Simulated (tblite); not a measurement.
**[AlCl4]− (SMILES [Cl][Al-]([Cl])([Cl])[Cl]) at GFN2-xTB**

Aim: the energy difference between two shapes of [AlCl4]− at GFN2-xTB, from 2 runs. 

Program for the calculation: tblite 0.8.0.

7 further runs of the same task are left out: 7 set aside as unsound or not needed.

**1. The structure to begin with**

The species is [AlCl4]− (5 atoms), meant as a singlet with charge -1. As SMILES, `[Cl][Al-]([Cl])([Cl])[Cl]`. The shape was relaxed beforehand at GFN2-xTB.

Bond lengths: Cl1–Al2 2.114 Å, Al2–Cl3 2.114 Å, Al2–Cl4 2.114 Å, Al2–Cl5 2.114 Å. Angles: Cl1–Al2–Cl3 109.5°, Cl1–Al2–Cl4 109.5°, Cl1–Al2–Cl5 109.5°, Cl3–Al2–Cl4 109.5°, Cl3–Al2–Cl5 109.5°, Cl4–Al2–Cl5 109.5°.

**2. Vibrational wavenumbers at GFN2-xTB**

geom.xyz

```xyz
5
start geometry
Cl    -0.975028    -0.094350     1.873254
Al    -0.000014    -0.000007    -0.000010
Cl     1.643256    -1.329778    -0.006772
Cl    -1.354881    -0.546402    -1.527897
Cl     0.686567     1.970437    -0.338576
```

run.py

```python
import json
import numpy as np
from tblite.interface import Calculator
from tblite.interface import symbols_to_numbers
from ase.data import atomic_masses

symbols = list(map(str, np.loadtxt("geom.xyz", skiprows=2, usecols=0, dtype=str, ndmin=1)))
numbers = np.array(symbols_to_numbers(symbols))
positions = np.loadtxt("geom.xyz", skiprows=2, usecols=(1, 2, 3), ndmin=2) / 0.52917721

calculator = Calculator("GFN2-xTB", numbers, positions, charge=-1, uhf=0)
calculator.set("verbosity", 0)
calculator.set("accuracy", 0.01)
wfn = calculator.singlepoint()
h = 0.005  # bohr
n = positions.size
H, D = np.zeros((n, n)), np.zeros((n, 3))
for a in range(n):
    g, d = [], []
    for sign in (1, -1):
        x = positions.ravel().copy()
        x[a] += sign * h
        calculator.update(x.reshape(-1, 3))
        y = calculator.singlepoint()
        g.append(y.get('gradient').ravel())
        d.append(y.get('dipole'))
    H[a], D[a] = (g[0] - g[1]) / (2 * h), (d[0] - d[1]) / (2 * h)
mass = np.repeat(atomic_masses[numbers], 3)
H = (H + H.T) / 2 / np.sqrt(np.outer(mass, mass))
# project out translations and rotations
com = positions - atomic_masses[numbers] @ positions / atomic_masses[numbers].sum()
T = [np.tile(v, len(numbers)) for v in np.eye(3)] + [np.cross(com, v).ravel() for v in np.eye(3)]
U, sv, _ = np.linalg.svd((np.array(T) * np.sqrt(mass)).T)
Q = U[:, (sv > 1e-3 * sv.max()).sum():]
w, V = np.linalg.eigh(Q.T @ H @ Q)
freq = np.sign(w) * np.sqrt(np.abs(w)) * 5140.487
inten = (((Q @ V).T / np.sqrt(mass)) @ D) ** 2
inten = inten.sum(axis=1) * 974.88
print(f"E = {wfn.get('energy'):.8f} Eh, max gradient {np.abs(wfn.get('gradient')).max():.2e} Eh/bohr")
print("mode   frequency/cm^-1   IR/(km/mol)")
for i, (v, s) in enumerate(zip(freq, inten), 1):
    print(f"{i:4d} {v:14.2f} {s:14.3f}")
zpe = freq[freq > 0].sum() / 2 / 219474.63
print(f"imaginary modes: {(freq < -10).sum()}, zero-point energy {zpe:.6f} Eh = {zpe * 2625.4996:.4f} kJ/mol")
out = {k: np.asarray(wfn.get(k)).tolist() for k in ("energy", "gradient", "charges", "dipole", "orbital-energies", "orbital-occupations")}
out.update(symbols=symbols, positions=(positions * 0.529177210903).tolist(), frequencies=freq.tolist(), intensities=inten.tolist(), zpe=zpe)
json.dump(out, open("results.json", "w"))
```

The run is started by

```
$ python run.py
```

Output:

```text
E = -19.81492186 Eh, max gradient 1.26e-06 Eh/bohr
mode   frequency/cm^-1   IR/(km/mol)
   1          90.39          0.000
   2          90.40          0.000
   3         149.21         12.824
   4         149.21         12.822
   5         149.21         12.821
   6         322.33          0.000
   7         440.39        110.617
   8         440.40        110.620
   9         440.40        110.623
imaginary modes: 0, zero-point energy 0.005176 Eh = 13.5891 kJ/mol
```

It took 1 s on 1 thread of Intel Xeon at 2.50GHz (Skylake/Cascade Lake), shared host.

**3. The distorted shape: energy and gradient at GFN2-xTB**

run.py

```python
import json
import numpy as np
from ase import Atoms
from tblite.ase import TBLite
from ase.units import Debye

atoms = Atoms(
    symbols=["Cl", "Al", "Cl", "Cl", "Cl"],
    positions=[
        [-3.004578, 1.530758, 1.918180],
        [-2.010478, 1.626958, 0.008280],
        [1.675400, -1.355800, -0.006900],
        [-3.391878, 1.069858, -1.549520],
        [-1.310478, 3.635958, -0.336920],
    ],
)
start = atoms.get_positions()

atoms.calc = TBLite(method="GFN2-xTB", charge=-1, accuracy=0.1, spin_polarization=1.0)
print(f"Energy: {atoms.get_potential_energy():.6f} eV")
print(f"Dipole: {np.linalg.norm(atoms.get_dipole_moment()) / Debye:.4f} D")
for a, q in zip(atoms, atoms.get_charges()):
    print(f"{a.symbol}{a.index + 1} {q:+.4f}")
print("Forces (eV/angstrom):")
for a, F in zip(atoms, atoms.get_forces()):
    print(f"{a.symbol:<2} {F[0]:11.6f} {F[1]:11.6f} {F[2]:11.6f}")
json.dump(dict(energy=atoms.get_potential_energy(), forces=atoms.get_forces().tolist(), dipole=atoms.get_dipole_moment().tolist(), charges=atoms.get_charges().tolist(),
               symbols=atoms.get_chemical_symbols(), start=start.tolist(), final=atoms.positions.tolist()), open("results.json", "w"))
```

The run is started by

```
$ python run.py
```

Output:

```text
------------------------------------------------------------
  cycle        total energy    energy error   density error
------------------------------------------------------------
      1     -19.31805443006  -1.9332568E+01   2.6869500E-01
      2     -19.67027160380  -3.5221717E-01   2.3488560E-01
      3     -19.69194024184  -2.1668638E-02   9.5682901E-02
      4     -19.68354599969   8.3942422E-03   1.0578101E-01
      5     -18.92912023189   7.5442577E-01   5.8893625E-01
      6     -18.96499299817  -3.5872766E-02   5.8178273E-01
      7     -19.69987032078  -7.3487732E-01   2.6919172E-02
      8     -19.68831987246   1.1550448E-02   9.1196429E-02
      9     -19.68961839495  -1.2985225E-03   9.3004598E-02
     10     -19.68916014064   4.5825431E-04   9.4378965E-02
     11     -19.69602715403  -6.8670134E-03   5.7047997E-02
     12     -19.69724198690  -1.2148329E-03   4.9231866E-02
     13     -19.69746505859  -2.2307169E-04   4.7837624E-02
     14     -19.69741022197   5.4836615E-05   4.8165096E-02
     15     -19.69872980005  -1.3195781E-03   4.0095769E-02
     16     -19.70122139883  -2.4915988E-03   2.0506261E-02
     17     -19.70213711889  -9.1572006E-04   9.8472191E-03
     18     -19.70238685134  -2.4973244E-04   6.2168471E-03
     19     -19.70246314933  -7.6297991E-05   7.9393176E-04
     20     -19.70238353649   7.9612835E-05   8.2266925E-03
     21     -19.70246315402  -7.9617532E-05   1.1279989E-03
     22     -19.70245819455   4.9594745E-06   2.4840083E-03
     23     -19.70246444142  -6.2468696E-06   2.7103118E-04
     24     -19.70246418253   2.5888810E-07   6.0750218E-04
     25     -19.70246450374  -3.2120811E-07   5.0546957E-05
     26     -19.70246448701   1.6726972E-08   1.2184308E-04
     27     -19.70246450455  -1.7538024E-08   1.3392107E-05
     28     -19.70246450487  -3.1992187E-10   6.7633117E-06
     29     -19.70246450484   2.8734348E-11   1.1665305E-05
     30     -19.70246450491  -6.3909766E-11   2.7188637E-06
     31     -19.70246450491  -4.6895821E-13   2.5803536E-07
------------------------------------------------------------

 total:                                   0.081 sec
Energy: -536.131367 eV
Dipole: 0.3310 D
Cl1 -0.2463
Al2 +0.4434
Cl3 -0.7043
Cl4 -0.2464
Cl5 -0.2463
Forces (eV/angstrom):
Cl    0.699971   -0.198266   -0.781887
Al   -1.319563    1.067530    0.005274
Cl   -0.246340    0.199359    0.001013
Cl    0.858440   -0.009791    0.635715
Cl    0.007492   -1.058832    0.139885
```

Wall time 0.49 s (1 thread of Intel Xeon at 2.50GHz (Skylake/Cascade Lake), shared host).

**4. Outcome**

At GFN2-xTB:

| quantity | value |
| --- | --- |
| first shape: total energy | -19.81492 Eh |
| first shape: HOMO energy | -7.52 eV |
| first shape: LUMO energy | 1.56 eV |
| first shape: HOMO–LUMO gap | 9.08 eV |
| first shape: largest force on an atom | 0.000 eV/Å |
| first shape: lowest harmonic wavenumber | 90 cm⁻¹ |
| first shape: highest harmonic wavenumber | 440 cm⁻¹ |
| first shape: zero-point energy | 13.6 kJ/mol |
| distorted shape: total energy | -19.70246 Eh |
| distorted shape: largest force on an atom | 1.697 eV/Å |
| energy change with the atoms displaced | 3.060 eV |

What this shows: With the atoms displaced the energy rises by 3.06 eV (295 kJ/mol). All 9 modes (first shape) are real, so the shape is a minimum at this level. Mulliken charges (first shape) run from -0.36 on Cl1 to +0.42 on Al2. Mulliken charges (distorted shape) run from -0.70 on Cl3 to +0.44 on Al2.
